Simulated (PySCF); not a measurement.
# C4H8F3N: a tour of settings

Which settings matter for C4H8F3N (`CC[C@H](N)C(F)(F)F`)?

The runs use PySCF 2.14.0, with density-fitted response routines of our own; the level of theory stands in each step. All values are computed, except where a source is named. Atoms count from 0, in the outputs and in this text.

### 1 The starting structure

16 atoms, charge 0, multiplicity 1; geometry from: GFN2-xTB.

Bonds of the start (Å): C0–C1 1.52, C1–C2 1.53, C2–N3 1.45, C2–C4 1.54, C4–F5 1.35, C4–F6 1.34, C4–F7 1.34, C0–H8 1.09, C0–H9 1.09, C0–H10 1.09, C1–H11 1.09, C1–H12 1.09, C2–H13 1.10, N3–H14 1.01, N3–H15 1.01.

### 2 Indirect couplings: PBE0/3-21G in dichloromethane

The job: settings as JSON, then the geometry in Å.

```
{"job": {"kind": "j", "xc": "PBE0", "basis": "3-21G", "solvent": "dichloromethane", "scf": {"guess": "sap"}}, "charge": 0, "multiplicity": 1}
C      1.810282     0.817756    -0.355437
C      0.592123     0.056851    -0.863586
C     -0.244616    -0.577774     0.254766
N     -1.025317    -1.670124    -0.280722
C     -1.149761     0.464473     0.935631
F     -1.934347    -0.113906     1.865894
F     -0.486785     1.444611     1.562924
F     -1.983038     1.056714     0.063406
H      1.522092     1.662405     0.263931
H      2.450943     0.161950     0.229560
H      2.383634     1.193777    -1.198768
H     -0.041429     0.718397    -1.458565
H      0.915877    -0.764613    -1.504427
H      0.412642    -0.976809     1.037101
H     -1.573871    -2.124400     0.440755
H     -1.656027    -1.340363    -1.003874
```

Level: PBE0/3-21G indirect spin-spin coupling, non-relativistic, IEF-PCM dichloromethane.

Command:

```sh
> OMP_NUM_THREADS=1 python probes_run.py task.json out
```

The driver reads the jobs from task.json and runs them one after another.

The program printed:

```text
final grid: 133616 points
cycle   1  E = -501.2423127900  dE =  3.337e+00  |g| = 4.719e+00  |ddm| = 1.278e+01
cycle   2  E = -456.1140620310  dE =  4.513e+01  |g| = 1.069e+01  |ddm| = 1.841e+01
cycle   3  E = -507.9916026489  dE = -5.188e+01  |g| = 1.060e+00  |ddm| = 1.513e+01
cycle   4  E = -508.1358457978  dE = -1.442e-01  |g| = 7.779e-01  |ddm| = 2.056e+00
cycle   5  E = -508.2323577393  dE = -9.651e-02  |g| = 1.135e-01  |ddm| = 6.632e-01
cycle   6  E = -508.2352394333  dE = -2.882e-03  |g| = 3.347e-02  |ddm| = 1.379e-01
cycle   7  E = -508.2354212213  dE = -1.818e-04  |g| = 1.299e-02  |ddm| = 3.233e-02
cycle   8  E = -508.2354452282  dE = -2.401e-05  |g| = 5.367e-03  |ddm| = 1.315e-02
cycle   9  E = -508.2354512844  dE = -6.056e-06  |g| = 5.412e-04  |ddm| = 5.988e-03
cycle  10  E = -508.2354513300  dE = -4.556e-08  |g| = 2.850e-04  |ddm| = 7.091e-04
cycle  11  E = -508.2354513487  dE = -1.878e-08  |g| = 3.539e-05  |ddm| = 2.842e-04
cycle  12  E = -508.2354513490  dE = -2.730e-10  |g| = 1.282e-05  |ddm| = 4.858e-05
converged SCF energy = -508.2354513490

Indirect spin-spin couplings (Hz)
  i      j    bonds     total        FC       PSO       DSO        SD
  0 C    1 C    1     29.090    28.859     0.018     0.213         -
  0 C    2 C    2     -0.517    -0.477    -0.093     0.053         -
  0 C    3 N    3     -2.446    -2.467     0.009     0.022    -0.010
  0 C    4 C    3      0.129     0.080     0.002     0.046         -
  0 C    5 F    4     -0.311    -0.209     0.139    -0.225    -0.015
  0 C    6 F    4      5.291     5.424    -0.349     0.187     0.029
  0 C    8 H    1    100.055    98.113     1.086     0.855         -
  0 C    9 H    1     99.285    97.338     1.149     0.798         -
  0 C   10 H    1     97.757    95.826     1.177     0.754         -
  0 C   11 H    2     -3.622    -3.694     0.150    -0.078         -
  0 C   12 H    2     -4.497    -4.520     0.141    -0.118         -
  0 C   13 H    3      3.331     3.149    -0.028     0.209         -
  0 C   14 H    4      0.991     1.183     0.150    -0.342         -
  0 C   15 H    4     -0.294    -0.160     0.128    -0.262         -
  1 C    2 C    1     33.483    33.476    -0.300     0.307         -
  1 C    3 N    2     -3.086    -3.140     0.049    -0.016     0.021
  1 C    4 C    2     -0.549    -0.629    -0.039     0.120         -
  1 C    5 F    3      3.828     3.016     0.548    -0.272     0.535
  1 C    6 F    3     -2.512    -2.523    -0.034     0.112    -0.067
  1 C    7 F    3     -0.286     0.051    -0.463     0.162    -0.036
  1 C    8 H    2     -4.407    -4.481     0.112    -0.037         -
  1 C    9 H    2     -3.936    -3.980     0.115    -0.071         -
  1 C   10 H    2     -3.356    -3.435     0.164    -0.086         -
  1 C   11 H    1    103.412   101.334     0.924     1.154         -
  1 C   12 H    1    106.904   104.958     0.868     1.077         -
  1 C   13 H    2     -4.190    -4.348     0.085     0.073         -
  1 C   14 H    3      7.022     7.331     0.186    -0.495         -
  1 C   15 H    3      0.962     0.852    -0.030     0.141         -
  2 C    3 N    1     -3.211    -2.831     0.113    -0.122    -0.371
  2 C    4 C    1     44.760    45.142    -0.842     0.460         -
  2 C    5 F    2     23.572    23.801    -1.480     0.223     1.028
  2 C    6 F    2     19.320    20.145    -1.989     0.206     0.959
  2 C    7 F    2     22.777    22.032    -0.751     0.220     1.276
  2 C    8 H    3      1.380     1.277    -0.059     0.162         -
  2 C    9 H    3      2.326     2.187    -0.064     0.204         -
  2 C   10 H    3      8.469     8.624     0.138    -0.294         -
  2 C   11 H    2     -4.009    -4.192     0.005     0.178         -
  2 C   12 H    2     -4.326    -4.572     0.071     0.174         -
  2 C   13 H    1    115.171   113.199     0.487     1.484         -
  2 C   14 H    2     -1.238    -1.186     0.056    -0.108         -
  2 C   15 H    2     -1.866    -1.849     0.059    -0.076         -
  3 N    4 C    2     -0.228    -0.411     0.204    -0.041     0.020
  3 N    5 F    3      1.555     0.934     0.650    -0.046     0.016
  3 N    6 F    3      0.768     2.179    -0.483     0.129    -1.057
  3 N    7 F    3      0.395    -0.099     0.417    -0.028     0.105
  3 N    8 H    4      0.308     0.239    -0.036     0.110    -0.006
  3 N   10 H    4     -0.416    -0.465    -0.058     0.107    -0.000
  3 N   11 H    3     -0.020     0.010    -0.047     0.001     0.016
  3 N   12 H    3     -2.102    -2.020     0.002    -0.102     0.017
  3 N   13 H    2     -1.132    -1.031    -0.119    -0.002     0.020
  3 N   14 H    1    -49.337   -47.134    -1.945    -0.437     0.179
  3 N   15 H    1    -48.868   -46.621    -1.976    -0.449     0.177
  4 C    5 F    1   -293.851  -280.068   -21.750     1.733     6.234
  4 C    6 F    1   -307.955  -293.002   -22.554     1.746     5.856
  4 C    7 F    1   -299.954  -284.908   -22.752     1.755     5.951
  4 C   11 H    3      3.456     3.129    -0.106     0.432         -
  4 C   12 H    3      6.006     6.009     0.184    -0.188         -
  4 C   13 H    2     -1.748    -2.229    -0.025     0.505         -
  4 C   14 H    3      0.318     0.180    -0.150     0.287         -
  4 C   15 H    3      0.697     0.555    -0.142     0.283         -
  5 F    6 F    2     90.307    52.235    -7.522     0.319    45.276
  5 F    7 F    2     79.567    48.225   -14.560     0.352    45.550
  5 F   10 H    5      0.317     0.830     0.670    -1.186     0.003
  5 F   11 H    4     -1.370    -0.752     0.593    -1.172    -0.039
  5 F   12 H    4      3.877     4.205     0.958    -1.302     0.016
  5 F   13 H    3     -0.486    -1.437     0.868     0.477    -0.394
  5 F   14 H    4      0.519     0.172    -1.147     1.736    -0.242
  6 F    7 F    2     82.411    49.121   -11.873     0.344    44.820
  6 F    8 H    5      3.509     2.906    -1.839     2.193     0.249
  6 F    9 H    5     -0.648    -0.406    -0.314     0.114    -0.042
  6 F   10 H    5      0.933     1.320     0.186    -0.615     0.042
  6 F   11 H    4      0.677     0.150     0.519     0.176    -0.169
  6 F   12 H    4     -0.676    -0.125     0.854    -1.263    -0.142
  6 F   13 H    3     -2.754    -3.350     0.463     0.583    -0.451
  6 F   14 H    4     -1.915    -1.034     0.501    -1.255    -0.127
  6 F   15 H    4     -2.035    -1.207     0.617    -1.368    -0.077
  7 F    8 H    5      0.549    -0.035     0.610     0.099    -0.124
  7 F   10 H    5     -0.288    -0.117     0.510    -0.631    -0.049
  7 F   11 H    4      1.603     0.784    -0.827     1.866    -0.220
  7 F   12 H    4     -0.271     0.171     0.516    -0.826    -0.132
  7 F   13 H    3      9.818    10.687     0.844    -1.768     0.055
  7 F   14 H    4      0.262     0.073     0.720    -0.395    -0.137
  7 F   15 H    4      0.756     0.300    -0.857     1.509    -0.196
  8 H    9 H    2    -13.391   -12.283     0.943    -2.052         -
  8 H   10 H    2    -14.302   -13.123     0.997    -2.177         -
  8 H   11 H    3      3.282     3.299    -0.038     0.021         -
  8 H   12 H    3      9.886    11.392     1.010    -2.515         -
  8 H   14 H    5     -0.867    -0.108     0.521    -1.280         -
  8 H   15 H    5     -0.587     0.014     0.448    -1.049         -
  9 H   10 H    2    -14.229   -12.904     1.025    -2.350         -
  9 H   11 H    3      8.660    10.160     1.012    -2.513         -
  9 H   12 H    3      2.757     2.966     0.036    -0.245         -
  9 H   13 H    4      0.862    -0.317    -0.838     2.017         -
  9 H   14 H    5     -0.591    -0.060     0.389    -0.920         -
  9 H   15 H    5     -0.657     0.018     0.515    -1.190         -
 10 H   11 H    3      2.219     2.335     0.026    -0.142         -
 10 H   12 H    3      3.068     3.258     0.028    -0.218         -
 10 H   13 H    4     -0.708    -0.025     0.559    -1.243         -
 10 H   14 H    5     -0.408     0.410     0.601    -1.420         -
 10 H   15 H    5     -0.503    -0.034     0.429    -0.898         -
 11 H   12 H    2    -13.831   -13.180     0.830    -1.480         -
 11 H   13 H    3      6.368     7.636     0.997    -2.266         -
 11 H   14 H    4     -1.628    -0.501     0.686    -1.813         -
 11 H   15 H    4      0.687    -0.179    -0.590     1.456         -
 12 H   13 H    3      0.975     1.148     0.239    -0.412         -
 12 H   14 H    4     -0.780     0.402     0.636    -1.819         -
 13 H   14 H    3      1.858     1.833    -0.032     0.057         -
 13 H   15 H    3      9.224    11.188     1.202    -3.166         -
 14 H   15 H    2     -9.080    -7.491     1.823    -3.412         -
```

Wall time 18 s (1 thread of Arm Neoverse V2, shared host); peak memory 0.68 GiB.

This basis has no tight s functions, so the Fermi-contact terms are rough.

Beyond four bonds or across contacts, the largest of 1 Hz or more: F6–H8 3.5 Hz.

Couplings of 1 Hz or more over one to four bonds, nine at most for each number, with means over like pairs (isotopes 13C, 19F, 1H, 15N):

| pair | bonds | J (Hz) | Fermi contact (Hz) | dihedral (°) |
| --- | --- | --- | --- | --- |
| C4–F5 | 1 | -300.6 | -286.0 | – |
| C2–H13 | 1 | 115.2 | 113.2 | – |
| C1–H12 | 1 | 106.9 | 105.0 | – |
| C1–H11 | 1 | 103.4 | 101.3 | – |
| C0–H8 | 1 | 99.0 | 97.1 | – |
| N3–H14 | 1 | -49.1 | -46.9 | – |
| C2–C4 | 1 | 44.8 | 45.1 | – |
| C1–C2 | 1 | 33.5 | 33.5 | – |
| C0–C1 | 1 | 29.1 | 28.9 | – |
| F5–F6 | 2 | 84.1 | 49.9 | – |
| C2–F5 | 2 | 21.9 | 22.0 | – |
| H8–H9 | 2 | -14.0 | -12.8 | – |
| H11–H12 | 2 | -13.8 | -13.2 | – |
| H14–H15 | 2 | -9.1 | -7.5 | – |
| C0–H12 | 2 | -4.5 | -4.5 | – |
| C2–H12 | 2 | -4.3 | -4.6 | – |
| C1–H13 | 2 | -4.2 | -4.3 | – |
| C2–H11 | 2 | -4.0 | -4.2 | – |
| H11–H13 | 3 | 6.4 | 7.6 | -162 |
| C4–H12 | 3 | 6.0 | 6.0 | -160 |
| H13–H14 | 3 | 5.5 | 6.5 | – |
| H8–H12 | 3 | 5.2 | 5.9 | – |
| H8–H11 | 3 | 4.7 | 5.3 | – |
| C2–H8 | 3 | 4.1 | 4.0 | – |
| C1–H14 | 3 | 4.0 | 4.1 | – |
| C4–H11 | 3 | 3.5 | 3.1 | -44 |
| C0–H13 | 3 | 3.3 | 3.1 | -39 |
| C0–F5 | 4 | 1.7 | 1.7 | – |

Means hide unlike values in this fixed geometry: H13–H14 from 1.9 to 9.2 Hz; H8–H12 from 2.8 to 9.9 Hz; H8–H11 from 2.2 to 8.7 Hz. They hold only if the pairs exchange fast.

The spin-dipole term was solved for some atoms only; pairs without it lack that part.

Quadrupole couplings from the field gradients of the same density:

| atom | isotope | eQq/h (MHz) | η |
| --- | --- | --- | --- |
| N3 | 14N | -5.010 | 0.20 |

### 3 Ultraviolet spectrum: PBE0/def2-SVP

Settings changed since step 2:

```diff
@@ -1,2 +1,2 @@
-{"job": {"kind": "j", "xc": "PBE0", "basis": "3-21G", "solvent": "dichloromethane", "scf": {"guess": "sap"}}, "charge": 0, "multiplicity": 1}
+{"job": {"kind": "uv", "xc": "PBE0", "basis": "def2-SVP", "nstates": 6, "ntriplets": 2, "tda": false, "scf": {"guess": "vsap"}}, "charge": 0, "multiplicity": 1}
 C      1.810282     0.817756    -0.355437
```

With the program's defaults for keys left out, this is: TDDFT PBE0/def2-SVP, vertical, gas phase, core orbitals frozen in the response.

The program printed:

```text
final grid: 133616 points
cycle   1  E = -508.4946788765  dE =  6.843e-01  |g| = 2.859e+00  |ddm| = 7.453e+00
cycle   2  E = -500.9748592759  dE =  7.520e+00  |g| = 6.371e+00  |ddm| = 1.033e+01
cycle   3  E = -510.3382155123  dE = -9.363e+00  |g| = 1.205e+00  |ddm| = 8.028e+00
cycle   4  E = -510.5934861998  dE = -2.553e-01  |g| = 4.544e-01  |ddm| = 1.362e+00
cycle   5  E = -510.6235843870  dE = -3.010e-02  |g| = 1.360e-01  |ddm| = 4.215e-01
cycle   6  E = -510.6267513011  dE = -3.167e-03  |g| = 2.579e-02  |ddm| = 1.337e-01
cycle   7  E = -510.6268511177  dE = -9.982e-05  |g| = 1.028e-02  |ddm| = 3.602e-02
cycle   8  E = -510.6268731966  dE = -2.208e-05  |g| = 1.911e-03  |ddm| = 1.014e-02
cycle   9  E = -510.6268739012  dE = -7.046e-07  |g| = 5.570e-04  |ddm| = 2.229e-03
cycle  10  E = -510.6268739642  dE = -6.295e-08  |g| = 1.745e-04  |ddm| = 6.256e-04
cycle  11  E = -510.6268739704  dE = -6.296e-09  |g| = 2.551e-05  |ddm| = 1.660e-04
cycle  12  E = -510.6268739706  dE = -1.473e-10  |g| = 1.250e-05  |ddm| = 4.345e-05
converged SCF energy = -510.6268739706

Static polarisability (au): isotropic 49.811, principal 45.046 48.138 56.248

Singlet excitations
state   eV       nm        f      main configurations
  1   7.5800    163.6   0.01499   H->L 0.73, H->L+1 0.26
  2   8.1836    151.5   0.00576   H->L+1 0.62, H->L 0.23, H->L+2 0.13
  3   8.4872    146.1   0.00711   H->L+2 0.81, H->L+1 0.10
  4   9.4776    130.8   0.01720   H->L+4 0.74, H->L+6 0.12
  5   9.6132    129.0   0.01140   H->L+3 0.80, H->L+7 0.09
  6  10.0918    122.9   0.00490   H->L+5 0.69, H->L+7 0.10

Triplet excitations (Tamm-Dancoff, eV): 7.1081 8.0076
```

Run time: 31 s. Hardware: 1 thread of Arm Neoverse V2, shared host; peak memory 0.74 GiB.

Frontier orbitals and where they lie:

| orbital | eV | atoms |
| --- | --- | --- |
| HOMO−3 | -10.35 | C0 34 %, C1 32 %, N3 8 % |
| HOMO−2 | -9.86 | C1 22 %, C2 18 %, C0 17 % |
| HOMO−1 | -9.64 | C1 22 %, C0 18 %, H12 16 % |
| HOMO | -7.28 | N3 76 %, C4 7 %, C2 5 % |
| LUMO | 1.95 | H14 18 %, H13 17 %, H15 13 % |
| LUMO+1 | 2.14 | H15 16 %, H14 14 %, H10 13 % |
| LUMO+2 | 2.60 | H13 26 %, H11 22 %, H15 14 % |

With each of the 6 states as a Gaussian band of 0.4 eV half-width at 1/e, the curve within the window shown has maxima at 163 nm (ε 630), 149 nm (ε 470), 130 nm (ε 1,100) L/(mol cm). Beyond the last state computed it falls off for lack of states. The curve at chosen wavelengths:

| nm | ε (L/mol/cm) |
| --- | --- |
| 119 | 127 |
| 121 | 247 |
| 124 | 536 |
| 126 | 821 |
| 128 | 1079 |
| 131 | 1091 |
| 133 | 832 |
| 135 | 523 |
| 138 | 242 |
| 140 | 215 |
| 142 | 271 |
| 145 | 398 |
| 147 | 453 |
| 149 | 469 |
| 151 | 459 |
| 154 | 450 |
| 156 | 479 |
| 158 | 536 |
| 161 | 621 |
| 163 | 634 |
| 165 | 596 |
| 168 | 460 |
| 170 | 347 |
| 172 | 241 |
| 175 | 121 |
| 177 | 70 |

Leading natural transition orbitals of singlet state 4: the hole lies on N3 66 %; H14, H15 about 8 % each; C4 6 %; the particle on H14 24 %; C4 13 %; N3 11 %.

Leading natural transition orbitals of singlet state 1: the hole lies on N3 67 %; H14, H15 about 7 % each; C4 6 %; the particle on H14, H15 about 29 % each; N3 11 %; H13 9 %.

Further results of this job:

| property | computed |
| --- | --- |
| dipole moment (D) | 1.12 |
| polarisability (Å³) | 7.38 |
| HOMO–LUMO gap (eV) | 9.23 |
| −ε(HOMO) (eV) | 7.28 |

Orbitals, density, ELF and potential are computed afterwards from the orbital file.

Frontier orbitals at PBE0/def2-SVP, with the share of their density that lies nearest to each atom:

| orbital | energy (eV) | lies on |
| --- | --- | --- |
| HOMO | -7.28 | N3 65 %; H14, H15 about 7 % each; C4 7 % |
| LUMO | 1.95 | H13, H14 about 17 % each; H15 13 %; H9, H12 about 8 % each |

ELF in a plane through or near 7 of the atoms.

Values, 10 rows by 14 columns:
```
0.00 0.00 0.00 0.00 0.00 0.00 0.00 0.00 0.00 0.00 0.00 0.00 0.00 0.00
0.00 0.00 0.00 0.00 0.00 0.00 0.00 0.05 0.02 0.00 0.00 0.00 0.00 0.00
0.00 0.00 0.00 0.00 0.06 0.00 0.38 0.84 0.68 0.06 0.24 0.01 0.00 0.00
0.00 0.00 0.00 0.45 0.99 0.51 0.37 0.78 0.59 0.76 0.86 0.27 0.00 0.00
0.00 0.00 0.04 0.28 0.91 0.82 0.03 0.51 0.63 0.52 0.76 0.22 0.00 0.00
0.00 0.01 0.70 0.93 0.35 0.88 0.63 0.35 0.45 0.24 0.10 0.01 0.00 0.00
0.00 0.00 0.12 0.38 0.08 0.70 0.89 0.16 0.72 0.37 0.67 0.17 0.00 0.00
0.00 0.00 0.00 0.00 0.02 0.97 0.97 0.04 0.86 0.66 0.04 0.00 0.00 0.00
0.00 0.00 0.00 0.00 0.00 0.01 0.02 0.00 0.03 0.03 0.00 0.00 0.00 0.00
0.00 0.00 0.00 0.00 0.00 0.00 0.00 0.00 0.00 0.00 0.00 0.00 0.00 0.00
```
The map spans 11.0 Å across and 9.5 Å up, centred on the molecule. Atoms in the plane (x, y in Å): C0 (-2.0, 0.1), C2 (0.5, -0.2), N3 (1.5, -1.3), C4 (1.1, 1.1), F5 (2.2, 1.4), F6 (0.3, 2.2), H8 (-1.9, 1.2).

On the surface of density 0.002 e/bohr³ the electrostatic potential runs from -1.29 V near N3 to 1.42 V near H15.

### 4 Ultraviolet spectrum: BHandHLYP/def2-SVPD

Settings changed since step 3:

```diff
@@ -1,2 +1,2 @@
-{"job": {"kind": "uv", "xc": "PBE0", "basis": "def2-SVP", "nstates": 6, "ntriplets": 2, "tda": false, "scf": {"guess": "vsap"}}, "charge": 0, "multiplicity": 1}
+{"job": {"kind": "uv", "xc": "BHandHLYP", "basis": "def2-SVPD", "nstates": 12, "ntriplets": 2, "tda": true, "grid": 0, "scf": {"max_cycle": 100}}, "charge": 0, "multiplicity": 1}
 C      1.810282     0.817756    -0.355437
```

With the program's defaults for keys left out, this is: TDA BHandHLYP/def2-SVPD, vertical, gas phase, core orbitals frozen in the response.

The program printed:

```text
final grid: 13624 points
cycle   1  E = -510.7421284817  dE =  1.138e+00  |g| = 8.970e-01  |ddm| = 5.593e+00
cycle   2  E = -510.7357400385  dE =  6.388e-03  |g| = 9.832e-01  |ddm| = 2.397e+00
cycle   3  E = -510.8953324315  dE = -1.596e-01  |g| = 5.234e-02  |ddm| = 1.192e+00
cycle   4  E = -510.8957964984  dE = -4.641e-04  |g| = 2.648e-02  |ddm| = 9.984e-02
cycle   5  E = -510.8959505577  dE = -1.541e-04  |g| = 4.047e-03  |ddm| = 5.273e-02
cycle   6  E = -510.8959547529  dE = -4.195e-06  |g| = 1.170e-03  |ddm| = 8.358e-03
cycle   7  E = -510.8959550669  dE = -3.140e-07  |g| = 3.754e-04  |ddm| = 4.652e-03
cycle   8  E = -510.8959550973  dE = -3.044e-08  |g| = 1.146e-04  |ddm| = 7.336e-04
cycle   9  E = -510.8959551000  dE = -2.715e-09  |g| = 2.784e-05  |ddm| = 2.315e-04
cycle  10  E = -510.8959551002  dE = -2.019e-10  |g| = 8.847e-06  |ddm| = 8.684e-05
converged SCF energy = -510.8959551002

Static polarisability (au): isotropic 58.381, principal 53.362 57.477 64.305

Singlet excitations
state   eV       nm        f      main configurations
  1   7.4273    166.9   0.02723   H->L 0.62, H->L+1 0.28
  2   8.3485    148.5   0.00567   H->L+2 0.75
  3   8.5410    145.2   0.00007   H->L+1 0.50, H->L 0.25, H->L+4 0.10
  4   9.2467    134.1   0.02406   H->L+3 0.75, H->L 0.08
  5   9.5504    129.8   0.01269   H->L+5 0.28, H->L+4 0.28, H->L+8 0.10
  6   9.6727    128.2   0.00789   H->L+5 0.46, H->L+4 0.17, H->L+6 0.11
  7   9.9282    124.9   0.00190   H-1->L 0.59, H-1->L+1 0.28
  8   9.9677    124.4   0.00541   H->L+6 0.30, H->L+7 0.23, H->L+4 0.20
  9  10.1863    121.7   0.01128   H-2->L 0.64, H-2->L+1 0.23
 10  10.3540    119.7   0.01046   H->L+7 0.48, H->L+6 0.31
 11  10.5238    117.8   0.01152   H-1->L+1 0.23, H-2->L+1 0.17, H-3->L 0.14
 12  10.5382    117.7   0.03492   H-2->L+1 0.29, H-1->L+1 0.22, H-1->L+2 0.10

Triplet excitations (Tamm-Dancoff, eV): 7.0530 8.1594
```

Run time: 31 s. Hardware: 1 thread of Arm Neoverse V2, shared host; peak memory 0.96 GiB.

A normal end doesn't make this result sound: grid level 0 is too coarse. Its HOMO lies at -9.11 eV, against -7.28 eV in step 3 (PBE0/def2-SVP), a different level, so the two don't compare directly.

(Part 1 of 2 ends here.)
